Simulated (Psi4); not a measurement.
**wB97X-V/def2-SVP run of GaHCl2O (SMILES [OH][Ga]([Cl])[Cl])**

What is the vertical ionisation energy of GaHCl2O at wB97X-V/def2-SVP? 

The calculation is run with Psi4 1.11.

1 further run of the same task is left out (it didn't finish).

**1. The molecule**

GaHCl2O has 5 atoms, charge 0, and is taken as a singlet. SMILES: `[OH][Ga]([Cl])[Cl]`. The coordinates come from a PBE0-D4/def2-TZVP relaxation.

Bond lengths: O1–Ga2 1.765 Å, Ga2–Cl3 2.109 Å, Ga2–Cl4 2.123 Å, O1–H5 0.961 Å. Angles: O1–Ga2–Cl3 118.8°, O1–Ga2–Cl4 120.6°, Cl3–Ga2–Cl4 120.6°, Ga2–O1–H5 112.9°.

**2. The energy at wB97X-V/def2-SVP**

Contents of input.in:

```
memory 2.2 GB

molecule {
  0 1
  O      0.48093530     2.55982301     0.46468365
  Ga     0.22393255    -0.74549696     0.10733644
  Cl     2.83458919    -3.08951324     1.99876332
  Cl    -2.66054541    -2.33626841    -2.18414545
  H     -0.78461429     3.47218278    -0.46487263
  units au
  symmetry c1
}

set globals {
  basis def2-SVP
  puream true
  e_convergence 1e-09
  d_convergence 1e-08
  scf_type pk
  dft_radial_points 99
  dft_spherical_points 590
}

e_tot, wfn = energy("wb97x-v", return_wfn=True)
print_variables()
```

The run is started by

```bash
psi4 input.in input.out -n 1
```

input.out:

```text
[...]
  Running in c1 symmetry.
[...]
  Nuclear repulsion =  438.684256498237346
[...]
  Multiplicity = 1
[...]
  Nalpha       = 37
  Nbeta        = 37
[...]
    Number of basis functions: 87
[...]
   @RKS iter   1: -2918.61683533127598   -2.07098e+00   2.86934e-02 DIIS/ADIIS
[...]
   @RKS iter  13: -2920.28718675820528   -5.45697e-12   3.22183e-09 DIIS
[...]
    Orbital Energies [Eh]
    ---------------------
    Doubly Occupied:
       1A   -372.422376     2A   -101.498802     3A   -101.497292
       4A    -46.004285     5A    -40.762972     6A    -40.759231
       7A    -40.758012     8A    -19.237629     9A     -9.563230
      10A     -9.561879    11A     -7.322729    12A     -7.321537
      13A     -7.316712    14A     -7.316077    15A     -7.315310
      16A     -7.314551    17A     -5.670568    18A     -3.962259
      19A     -3.954827    20A     -3.951663    21A     -1.124303
      22A     -1.027205    23A     -1.023538    24A     -1.014484
      25A     -1.012355    26A     -0.998933    27A     -0.943242
      28A     -0.929128    29A     -0.629481    30A     -0.553878
      31A     -0.495037    32A     -0.468002    33A     -0.466788
      34A     -0.435654    35A     -0.435040    36A     -0.433873
[...]
  @RKS Final Energy: -2920.28718675820528
   => Energetics <=
    Nuclear Repulsion Energy =            438.6842564982373460
    One-Electron Energy =               -4932.7986425624458207
    Two-Electron Energy =                1681.2147395985844014
    DFT Exchange-Correlation Energy =    -107.6943166935809018
    Empirical Dispersion Energy =           0.0000000000000000
    VV10 Nonlocal Energy =                  0.3067764009997784
    Total Energy =                      -2920.2871867582052801
[...]
 Multipole Moments:
 ------------------------------------------------------------------------------------
     Multipole            Electronic (a.u.)      Nuclear  (a.u.)        Total (a.u.)
 ------------------------------------------------------------------------------------
 L = 1.  Multiply by 2.5417464519 to convert [e a0] to [Debye]
 Dipole X            :          0.1460669           -0.5305625           -0.3844956
 Dipole Y            :         -1.5528683            1.9761843            0.4233160
 Dipole Z            :          0.0369131           -0.3124848           -0.2755717
 Magnitude           :                                                    0.6348016
[...]
```

Wall time 35 s (1 thread of Intel Xeon 6975P-C (Granite Rapids), shared host); peak memory 0.87 GiB.

**3. The doublet cation at the same level**

Contents of cl2gaho.dat:

```
memory 2200 mb

molecule {
  1 2
  O      0.254500     1.354600     0.245900
  Ga     0.118500    -0.394500     0.056800
  Cl     1.500000    -1.634900     1.057700
  Cl    -1.407900    -1.236300    -1.155800
  H     -0.415200     1.837400    -0.246000
  symmetry c1
}

set {
  basis                def2-SVP
  reference            uks
  puream               true
  e_convergence        1e-09
  d_convergence        1e-08
  scf_type             pk
  dft_radial_points    99
  dft_spherical_points 590
  maxiter              100
}

e_tot, wfn = energy('wb97x-v', return_wfn=True)
print_variables()
```

The run is started by

```bash
psi4 -i cl2gaho.dat -o cl2gaho.out -n 1
```

cl2gaho.out:

```text
[...]
  Running in c1 symmetry.
[...]
  Nuclear repulsion =  438.684256215280755
[...]
  Multiplicity = 2
[...]
  Nalpha       = 37
  Nbeta        = 36
[...]
    Number of basis functions: 87
[...]
   @UKS iter   1: -2918.11713693327738   -1.57128e+00   2.89265e-02 ADIIS/DIIS
[...]
   @UKS iter  26: -2919.84574147643207   -5.27507e-11   9.12000e-09 DIIS
[...]
   @S^2 Observed:                7.628064904E-01
[...]
    Orbital Energies [Eh]
    ---------------------
    Alpha Occupied:
       1A   -372.653138     2A   -101.794492     3A   -101.783969
       4A    -46.235176     5A    -40.993393     6A    -40.990500
       7A    -40.988911     8A    -19.431042     9A     -9.857088
      10A     -9.846706    11A     -7.620911    12A     -7.612335
      13A     -7.610163    14A     -7.607010    15A     -7.601814
      16A     -7.596816    17A     -5.901249    18A     -4.191501
      19A     -4.186935    20A     -4.181978    21A     -1.319862
      22A     -1.270463    23A     -1.266504    24A     -1.244937
      25A     -1.241242    26A     -1.223380    27A     -1.207772
      28A     -1.196329    29A     -0.841197    30A     -0.787947
      31A     -0.748955    32A     -0.728074    33A     -0.714106
      34A     -0.712723    35A     -0.694117    36A     -0.653652
[...]
  @UKS Final Energy: -2919.84574147643207
   => Energetics <=
    Nuclear Repulsion Energy =            438.6842562152807545
    One-Electron Energy =               -4914.5140445490833372
    Two-Electron Energy =                1663.1708143526739150
    DFT Exchange-Correlation Energy =    -107.4908880965501368
    Empirical Dispersion Energy =           0.0000000000000000
    VV10 Nonlocal Energy =                  0.3041206012465709
    Total Energy =                      -2919.8457414764320674
[...]
 Multipole Moments:
 ------------------------------------------------------------------------------------
     Multipole            Electronic (a.u.)      Nuclear  (a.u.)        Total (a.u.)
 ------------------------------------------------------------------------------------
 L = 1.  Multiply by 2.5417464519 to convert [e a0] to [Debye]
 Dipole X            :          0.0073737           -0.5305625           -0.5231888
 Dipole Y            :         -2.2994612            1.9761843           -0.3232770
 Dipole Z            :         -0.1056616           -0.3124848           -0.4181464
 Magnitude           :                                                    0.7436941
[...]
```

Wall time 70 s (1 thread of Intel Xeon 6975P-C (Granite Rapids), shared host); peak memory 0.87 GiB.

**4. Results**

Level: wB97X-V/def2-SVP.

| quantity | value |
| --- | --- |
| singlet GaHCl2O: total energy | -2920.28719 Eh |
| singlet GaHCl2O: dipole moment | 1.61 D |
| singlet GaHCl2O: HOMO energy | -11.66 eV |
| singlet GaHCl2O: LUMO energy | 0.79 eV |
| singlet GaHCl2O: HOMO–LUMO gap | 12.45 eV |
| doublet cation: total energy | -2919.84574 Eh |
| doublet cation: HOMO energy (highest over α and β) | -17.03 eV |
| doublet cation: LUMO energy (lowest over α and β) | -12.35 eV |
| doublet cation: ⟨S²⟩ | 0.763 |
| vertical ionisation energy (to the doublet cation) | 12.012 eV |

In words: Removing an electron at fixed nuclei costs 12.01 eV (1159 kJ/mol). The negative HOMO energy of the first species, 11.66 eV, lies 0.36 eV below that difference.
